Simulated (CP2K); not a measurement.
# TiOF2 (SMILES [O]=[Ti]([F])[F]), step by step

We compute energy and forces (PBE/TZV2P-MOLOPT-PBE-GTH), then energy and forces, then energy and forces, then energy and gradient, then energy and forces of TiOF2. The setting varied is the starting guess. 

Program for the calculation: CP2K 2026.2.

**1. The molecule**

TiOF2: 4 atoms, total charge 0, spin state singlet. As SMILES, `[O]=[Ti]([F])[F]`. Geometry: a GFN2-xTB relaxation, a rough one for these elements and not checked as a minimum.

Bond lengths: O1–Ti2 1.596 Å, Ti2–F3 1.722 Å, Ti2–F4 1.721 Å. Angles: O1–Ti2–F3 111.7°, O1–Ti2–F4 111.8°, F3–Ti2–F4 113.6°.

**2. Energy and forces at PBE/TZV2P-MOLOPT-PBE-GTH (core potential) (run 1)**

Contents of job.inp:

```
&GLOBAL
    PROJECT job
    RUN_TYPE ENERGY_FORCE
    PRINT_LEVEL MEDIUM
&END GLOBAL

&FORCE_EVAL
    METHOD Quickstep
    &DFT
        BASIS_SET_FILE_NAME BASIS_MOLOPT_UZH
        POTENTIAL_FILE_NAME POTENTIAL_UZH
        CHARGE 0
        MULTIPLICITY 1
        &QS
            METHOD GPW
            EPS_DEFAULT 1.0E-10
        &END QS
        &MGRID
            CUTOFF 400
            REL_CUTOFF 50
            NGRIDS 4
        &END MGRID
        ! isolated system
        &POISSON
            PERIODIC NONE
            POISSON_SOLVER MULTIPOLE
        &END POISSON
        &SCF
            SCF_GUESS ATOMIC
            EPS_SCF 1.0E-06
            MAX_SCF 30
            &OT ON
                MINIMIZER DIIS
                PRECONDITIONER FULL_ALL
            &END OT
            &OUTER_SCF
                EPS_SCF 1.0E-06
                MAX_SCF 10
            &END OUTER_SCF
        &END SCF
        ! functional
        &XC
            &XC_FUNCTIONAL PBE
            &END XC_FUNCTIONAL
        &END XC
        &PRINT
            &MOMENTS
                PERIODIC F
                REFERENCE COM
                MAX_MOMENT 1
            &END MOMENTS
            &MO_CUBES
                NLUMO 1
                NHOMO -1
                WRITE_CUBE F
            &END MO_CUBES
            &HIRSHFELD OFF
            &END HIRSHFELD
        &END PRINT
    &END DFT
    ! atoms, cell and kinds
    &SUBSYS
        ! box in angstrom
        &CELL
            ABC [angstrom] 8.5 9.4 9.6
            PERIODIC NONE
        &END CELL
        &COORD
            UNIT bohr
            O      0.2382189     0.9589226     2.7689212
            Ti    -0.5735886    -0.3139024     0.1568851
            F      1.5749166    -2.5596529    -0.8088784
            F     -1.2395470     1.9146516    -2.1169279
        &END COORD
        &TOPOLOGY
            &CENTER_COORDINATES
            &END CENTER_COORDINATES
        &END TOPOLOGY
        &KIND O
            BASIS_SET TZV2P-MOLOPT-PBE-GTH-q6
            POTENTIAL GTH-PBE-q6
        &END KIND
        &KIND Ti
            BASIS_SET TZV2P-MOLOPT-PBE-GTH-q12
            POTENTIAL GTH-PBE-q12
        &END KIND
        &KIND F
            BASIS_SET TZV2P-MOLOPT-PBE-GTH-q7
            POTENTIAL GTH-PBE-q7
        &END KIND
    &END SUBSYS
    &PRINT
        &FORCES ON
        &END FORCES
    &END PRINT
&END FORCE_EVAL
```

Run with:

```bash
$ OMP_NUM_THREADS=1 cp2k.psmp -i job.inp -o job.out
```

Log:

```text
CP2K| version string:                                       CP2K version 2026.2
[...]
 GLOBAL| Method name                                                        CP2K
[...]
 GLOBAL| Run type                                                   ENERGY_FORCE
[...]
 DFT| Spin restricted Kohn-Sham (RKS) calculation                            RKS
 DFT| Multiplicity                                                             1
[...]
 DFT| Charge                                                                   0
[...]
 FUNCTIONAL| PBE:
 QS| Method:                                                                 GPW
[...]
 QS| Density cutoff [a.u.]:                                                200.0
[...]
 QS| Relative density cutoff [a.u.]:                                        25.0
[...]
                             - Atoms:                                          4
[...]
                             - Spherical basis functions:                    129
[...]
 Number of electrons:                                                         32
[...]
     1 OT DIIS     0.15E+00    1.8     0.14987762      -119.9328511143 -1.20E+02
[...]
     5 OT DIIS     0.15E+00    1.6     0.00000038      -122.7181220771 -2.85E-09
  *** SCF run converged in     5 steps ***
[...]
  Overlap energy of the core charge distribution:               0.00000000063746
  Self energy of the core charge distribution:               -276.87432426345362
  Core Hamiltonian energy:                                     75.42402436903487
  Hartree energy:                                              98.93239155490626
  Exchange-correlation energy:                                -20.20021373826227
  Total energy:                                              -122.71812207713732
[...]
                     Mulliken Population Analysis
 #  Atom  Element  Kind  Atomic population                           Net charge
       1     O        1          6.451978                             -0.451978
       2     Ti       2         10.731395                              1.268605
       3     F        3          7.408515                             -0.408515
       4     F        3          7.408112                             -0.408112
 # Total charge                             32.000000                 -0.000000
[...]
  Dipole moment [Debye]
    X= -0.3207449E+01 Y= -0.2156924E+01 Z= -0.5056986E+00  Total=      3.8981768
[...]
 HOMO - LUMO gap [eV] :    3.667026
[...]
 ENERGY| Total FORCE_EVAL ( QS ) energy [hartree]           -122.718122077147711
 FORCES| Atomic forces [hartree/bohr]
 FORCES|   Atom     x               y               z               |f|
 FORCES|      1  8.09894537E-03  1.63768048E-02  2.91237986E-02   3.43800567E-02
 FORCES|      2 -2.77777498E-02 -1.36509546E-02  1.69474524E-02   3.52869393E-02
 FORCES|      3  3.04438470E-02 -3.62343609E-02 -1.25733781E-02   4.89678116E-02
 FORCES|      4 -1.06049396E-02  3.33113554E-02 -3.21440456E-02   4.74905339E-02
 FORCES| Sum     1.60103019E-04 -1.97155226E-04  1.35382732E-03
 FORCES| Total atomic force                                       1.37744385E-03
[...]
```

It took 65 s on 1 thread of Intel Xeon Platinum 8259CL at 2.50GHz (Skylake/Cascade Lake), shared host; peak memory 0.71 GiB.

**3. Energy and forces at PBE/TZV2P-MOLOPT-PBE-GTH (core potential) (run 2)**

Contents of mol.inp:

```
&global
   project_name mol
   run_type ENERGY_FORCE
   print_level MEDIUM
&end global
&force_eval
   method QS
   &dft
      basis_set_file_name BASIS_MOLOPT_UZH
      potential_file_name POTENTIAL_UZH
      &qs
         method GPW
         eps_default 1.0E-10
      &end qs
      &mgrid
         cutoff 400
         rel_cutoff 50
         ngrids 4
      &end mgrid
      &poisson
         periodic NONE
         poisson_solver MULTIPOLE
      &end poisson
      &scf
         scf_guess CORE
         eps_scf 1.0E-06
         max_scf 30
         &ot
            minimizer DIIS
            preconditioner FULL_ALL
         &end ot
         &outer_scf
            eps_scf 1.0E-06
            max_scf 10
         &end outer_scf
      &end scf
      &xc
         &xc_functional PBE
         &end xc_functional
      &end xc
      &print
         &moments
            periodic F
            reference COM
            max_moment 1
         &end moments
         &mo_cubes
            nlumo 1
            nhomo -1
            write_cube F
         &end mo_cubes
         &hirshfeld OFF
         &end hirshfeld
      &end print
   &end dft
   &subsys
      &cell
         abc 8.5 9.4 9.6
         periodic NONE
      &end cell
      &coord
         UNIT bohr
         O      0.2382189     0.9589226     2.7689212
         Ti    -0.5735886    -0.3139024     0.1568851
         F      1.5749166    -2.5596529    -0.8088784
         F     -1.2395470     1.9146516    -2.1169279
      &end coord
      &topology
         &center_coordinates
         &end center_coordinates
      &end topology
      &kind O
         basis_set TZV2P-MOLOPT-PBE-GTH-q6
         potential GTH-PBE-q6
      &end kind
      &kind Ti
         basis_set TZV2P-MOLOPT-PBE-GTH-q12
         potential GTH-PBE-q12
      &end kind
      &kind F
         basis_set TZV2P-MOLOPT-PBE-GTH-q7
         potential GTH-PBE-q7
      &end kind
   &end subsys
   &print
      &forces ON
      &end forces
   &end print
&end force_eval
```

Run with:

```bash
$ OMP_NUM_THREADS=1 cp2k.psmp mol.inp > mol.out
```

Log (excerpt; [...] marks lines left out):

```text
CP2K| version string:                                       CP2K version 2026.2
[...]
 GLOBAL| Method name                                                        CP2K
[...]
 GLOBAL| Run type                                                   ENERGY_FORCE
[...]
 DFT| Spin restricted Kohn-Sham (RKS) calculation                            RKS
 DFT| Multiplicity                                                             1
[...]
 DFT| Charge                                                                   0
[...]
 FUNCTIONAL| PBE:
 QS| Method:                                                                 GPW
[...]
 QS| Density cutoff [a.u.]:                                                200.0
[...]
 QS| Relative density cutoff [a.u.]:                                        25.0
[...]
                             - Atoms:                                          4
[...]
                             - Spherical basis functions:                    129
[...]
 Number of electrons:                                                         32
[...]
     1 OT DIIS     0.15E+00    1.7     0.56292190       -31.9198269710 -3.19E+01
[...]
    18 OT DIIS     0.15E+00    1.9     0.00000047      -122.7181220771 -2.02E-10
  *** SCF run converged in    18 steps ***
[...]
  Overlap energy of the core charge distribution:               0.00000000063746
  Self energy of the core charge distribution:               -276.87432426345362
  Core Hamiltonian energy:                                     75.42403635845072
  Hartree energy:                                              98.93238162139284
  Exchange-correlation energy:                                -20.20021579411948
  Total energy:                                              -122.71812207709209
[...]
                     Mulliken Population Analysis
 #  Atom  Element  Kind  Atomic population                           Net charge
       1     O        1          6.451977                             -0.451977
       2     Ti       2         10.731400                              1.268600
       3     F        3          7.408512                             -0.408512
       4     F        3          7.408111                             -0.408111
[...]
  Dipole moment [Debye]
    X= -0.3207434E+01 Y= -0.2156932E+01 Z= -0.5056921E+00  Total=      3.8981678
[...]
 HOMO - LUMO gap [eV] :    3.667011
[...]
 ENERGY| Total FORCE_EVAL ( QS ) energy [hartree]           -122.718122077141118
[...]
```

Wall time 90 s (1 thread of Intel Xeon Platinum 8259CL at 2.50GHz (Skylake/Cascade Lake), shared host); peak memory 0.71 GiB.

Run 3 isn't shown in full; the table further down has it.

**4. Energy and gradient at PBE/TZV2P-MOLOPT-PBE-GTH (core potential) (run 4)**

Contents of mol.inp:

```
&GLOBAL
  PROJECT_NAME mol
  RUN_TYPE ENERGY_FORCE
  PRINT_LEVEL MEDIUM
&END GLOBAL

&FORCE_EVAL
  METHOD Quickstep
  &DFT
    BASIS_SET_FILE_NAME BASIS_MOLOPT_UZH
    POTENTIAL_FILE_NAME POTENTIAL_UZH
    CHARGE 0
    MULTIPLICITY 1
    &QS
      METHOD GPW
      EPS_DEFAULT 1.0E-10
    &END QS
    &MGRID
      CUTOFF 400
      REL_CUTOFF 50
      NGRIDS 4
    &END MGRID
    &POISSON
      PERIODIC NONE
      POISSON_SOLVER MULTIPOLE
    &END POISSON
    &SCF
      SCF_GUESS MOPAC
      EPS_SCF 1.0E-06
      MAX_SCF 30
      &OT ON
        MINIMIZER DIIS
        PRECONDITIONER FULL_ALL
      &END OT
      &OUTER_SCF
        EPS_SCF 1.0E-06
        MAX_SCF 10
      &END OUTER_SCF
    &END SCF
    &XC
      &XC_FUNCTIONAL PBE
      &END XC_FUNCTIONAL
    &END XC
    &PRINT
      &MOMENTS
        PERIODIC F
        REFERENCE COM
        MAX_MOMENT 1
      &END MOMENTS
      &MO_CUBES
        NLUMO 1
        NHOMO -1
        WRITE_CUBE F
      &END MO_CUBES
      &HIRSHFELD OFF
      &END HIRSHFELD
    &END PRINT
  &END DFT
  &SUBSYS
    &CELL
      ABC [angstrom] 8.5 9.4 9.6
      PERIODIC NONE
    &END CELL
    &COORD
      UNIT bohr
      O      0.2382189     0.9589226     2.7689212
      Ti    -0.5735886    -0.3139024     0.1568851
      F      1.5749166    -2.5596529    -0.8088784
      F     -1.2395470     1.9146516    -2.1169279
    &END COORD
    &TOPOLOGY
      &CENTER_COORDINATES
      &END CENTER_COORDINATES
    &END TOPOLOGY
    &KIND O
      BASIS_SET TZV2P-MOLOPT-PBE-GTH-q6
      POTENTIAL GTH-PBE-q6
    &END KIND
    &KIND Ti
      BASIS_SET TZV2P-MOLOPT-PBE-GTH-q12
      POTENTIAL GTH-PBE-q12
    &END KIND
    &KIND F
      BASIS_SET TZV2P-MOLOPT-PBE-GTH-q7
      POTENTIAL GTH-PBE-q7
    &END KIND
  &END SUBSYS
  &PRINT
    &FORCES ON
    &END FORCES
  &END PRINT
&END FORCE_EVAL
```

Run with:

```bash
$ OMP_NUM_THREADS=1 cp2k.psmp mol.inp > mol.out
```

Log (excerpt; [...] marks lines left out):

```text
CP2K| version string:                                       CP2K version 2026.2
[...]
 GLOBAL| Method name                                                        CP2K
[...]
 GLOBAL| Run type                                                   ENERGY_FORCE
[...]
 DFT| Spin restricted Kohn-Sham (RKS) calculation                            RKS
 DFT| Multiplicity                                                             1
[...]
 DFT| Charge                                                                   0
[...]
 FUNCTIONAL| PBE:
 QS| Method:                                                                 GPW
[...]
 QS| Density cutoff [a.u.]:                                                200.0
[...]
 QS| Relative density cutoff [a.u.]:                                        25.0
[...]
                             - Atoms:                                          4
[...]
                             - Spherical basis functions:                    129
[...]
 Number of electrons:                                                         32
[...]
     1 OT DIIS     0.15E+00    1.8     0.17482259      -119.0428328616 -1.19E+02
[...]
     6 OT DIIS     0.15E+00    1.6     0.00000075      -122.7181220771 -4.78E-10
  *** SCF run converged in     6 steps ***
[...]
  Overlap energy of the core charge distribution:               0.00000000063746
  Self energy of the core charge distribution:               -276.87432426345362
  Core Hamiltonian energy:                                     75.42405128072022
  Hartree energy:                                              98.93236934006737
  Exchange-correlation energy:                                -20.20021843507556
  Total energy:                                              -122.71812207710414
[...]
                     Mulliken Population Analysis
 #  Atom  Element  Kind  Atomic population                           Net charge
       1     O        1          6.451979                             -0.451979
       2     Ti       2         10.731399                              1.268601
       3     F        3          7.408510                             -0.408510
       4     F        3          7.408112                             -0.408112
[...]
  Dipole moment [Debye]
    X= -0.3207425E+01 Y= -0.2156954E+01 Z= -0.5057153E+00  Total=      3.8981756
[...]
 HOMO - LUMO gap [eV] :    3.667037
[...]
 ENERGY| Total FORCE_EVAL ( QS ) energy [hartree]           -122.718122077139242
[...]
```

Wall time 66 s (1 thread of Intel Xeon Platinum 8259CL at 2.50GHz (Skylake/Cascade Lake), shared host); peak memory 0.71 GiB.

**5. Energy and forces at PBE/TZV2P-MOLOPT-PBE-GTH (core potential) (run 5)**

Contents of gas.inp:

```
&GLOBAL
  PROJECT gas
  RUN_TYPE ENERGY_FORCE
  PRINT_LEVEL MEDIUM
&END GLOBAL

&FORCE_EVAL
  METHOD Quickstep
  &DFT
    BASIS_SET_FILE_NAME BASIS_MOLOPT_UZH
    POTENTIAL_FILE_NAME POTENTIAL_UZH
    CHARGE 0
    MULTIPLICITY 1
    # Quickstep
    &QS
      METHOD GPW
      EPS_DEFAULT 1.0E-10
    &END QS
    # plane-wave cutoff in Ry
    &MGRID
      CUTOFF 400
      REL_CUTOFF 50
      NGRIDS 4
    &END MGRID
    &POISSON
      PERIODIC NONE
      POISSON_SOLVER MULTIPOLE
    &END POISSON
    # self-consistent field
    &SCF
      SCF_GUESS EHT
      EPS_SCF 1.0E-06
      MAX_SCF 30
      &OT ON
        MINIMIZER DIIS
        PRECONDITIONER FULL_ALL
      &END OT
      &OUTER_SCF
        EPS_SCF 1.0E-06
        MAX_SCF 10
      &END OUTER_SCF
    &END SCF
    &XC
      &XC_FUNCTIONAL PBE
      &END XC_FUNCTIONAL
    &END XC
    # extra output
    &PRINT
      &MOMENTS
        PERIODIC F
        REFERENCE COM
        MAX_MOMENT 1
      &END MOMENTS
      &MO_CUBES
        NLUMO 1
        NHOMO -1
        WRITE_CUBE F
      &END MO_CUBES
      &HIRSHFELD OFF
      &END HIRSHFELD
    &END PRINT
  &END DFT
  # structure
  &SUBSYS
    # vacuum box
    &CELL
      ABC [angstrom] 8.5 9.4 9.6
      PERIODIC NONE
    &END CELL
    &COORD
      UNIT bohr
      O      0.2382189     0.9589226     2.7689212
      Ti    -0.5735886    -0.3139024     0.1568851
      F      1.5749166    -2.5596529    -0.8088784
      F     -1.2395470     1.9146516    -2.1169279
    &END COORD
    &TOPOLOGY
      &CENTER_COORDINATES
      &END CENTER_COORDINATES
    &END TOPOLOGY
    &KIND O
      BASIS_SET TZV2P-MOLOPT-PBE-GTH-q6
      POTENTIAL GTH-PBE-q6
    &END KIND
    &KIND Ti
      BASIS_SET TZV2P-MOLOPT-PBE-GTH-q12
      POTENTIAL GTH-PBE-q12
    &END KIND
    &KIND F
      BASIS_SET TZV2P-MOLOPT-PBE-GTH-q7
      POTENTIAL GTH-PBE-q7
    &END KIND
  &END SUBSYS
  &PRINT
    &FORCES ON
    &END FORCES
  &END PRINT
&END FORCE_EVAL
```

Run with:

```bash
$ OMP_NUM_THREADS=1 cp2k.psmp -i gas.inp -o gas.out
```

Log:

```text
CP2K| version string:                                       CP2K version 2026.2
 CP2K| Input file name                                                   gas.inp

[... 11 lines left out ...]
 GLOBAL| CPU model name           Intel(R) Xeon(R) Platinum 8259CL CPU @ 2.50GHz
[... 171 lines left out ...]
 POISSON| Solver                                             MULTIPOLE (Bloechl)
 POISSON| Periodicity                                                       NONE

 *** WARNING in qs_eht_guess.F:139 :: EHT has different number of ***
 *** electrons than calculation method.                           ***

 *******************************************************************************
 *   ___                                                                       *
 *  /   \                                                                      *
 * [ABORT]                                                                     *
 *  \___/                            EHT Initial Guess                         *
 *    |                                                                        *
 *  O/|                                                                        *
 * /| |                                                                        *
 * / \                                                      qs_eht_guess.F:140 *
 *******************************************************************************

 ===== Routine Calling Stack =====

            7 calculate_eht_guess
            6 calculate_first_density_matrix
            5 scf_env_initial_rho_setup
            4 init_scf_run
            3 qs_energies
            2 qs_forces
            1 CP2K
```

Run time: 2.1 s. Hardware: 1 thread of Intel Xeon Platinum 8259CL at 2.50GHz (Skylake/Cascade Lake), shared host; peak memory 0.49 GiB.

The job stopped with an error part of the way.

**6. All runs side by side**

```csv
run,starting guess,energy (Eh),dipole moment (D),HOMO energy (eV),LUMO energy (eV),wall time
1,atomic,-122.718122,3.90,-7.68,-4.02,65 s
2,core,-122.718122,3.90,-7.68,-4.02,90 s
3,random,-122.718122,3.90,-7.68,-4.02,87 s
4,mopac,-122.718122,3.90,-7.68,-4.02,66 s
5,eht,refused,–,–,–,2.1 s
```

**7. Summary of results**

| quantity | value |
| --- | --- |
| run 4, PBE/TZV2P-MOLOPT-PBE-GTH: total energy | -122.71812 Eh |
| run 4, PBE/TZV2P-MOLOPT-PBE-GTH: dipole moment | 3.90 D |
| run 4, PBE/TZV2P-MOLOPT-PBE-GTH: HOMO energy | -7.68 eV |
| run 4, PBE/TZV2P-MOLOPT-PBE-GTH: LUMO energy | -4.02 eV |
| run 4, PBE/TZV2P-MOLOPT-PBE-GTH: HOMO–LUMO gap | 3.67 eV |
| run 4, PBE/TZV2P-MOLOPT-PBE-GTH: largest force on an atom | 2.518 eV/Å |

All runs together took 5.2 min, the longest 90 s. 1 of the 5 runs did not end normally.
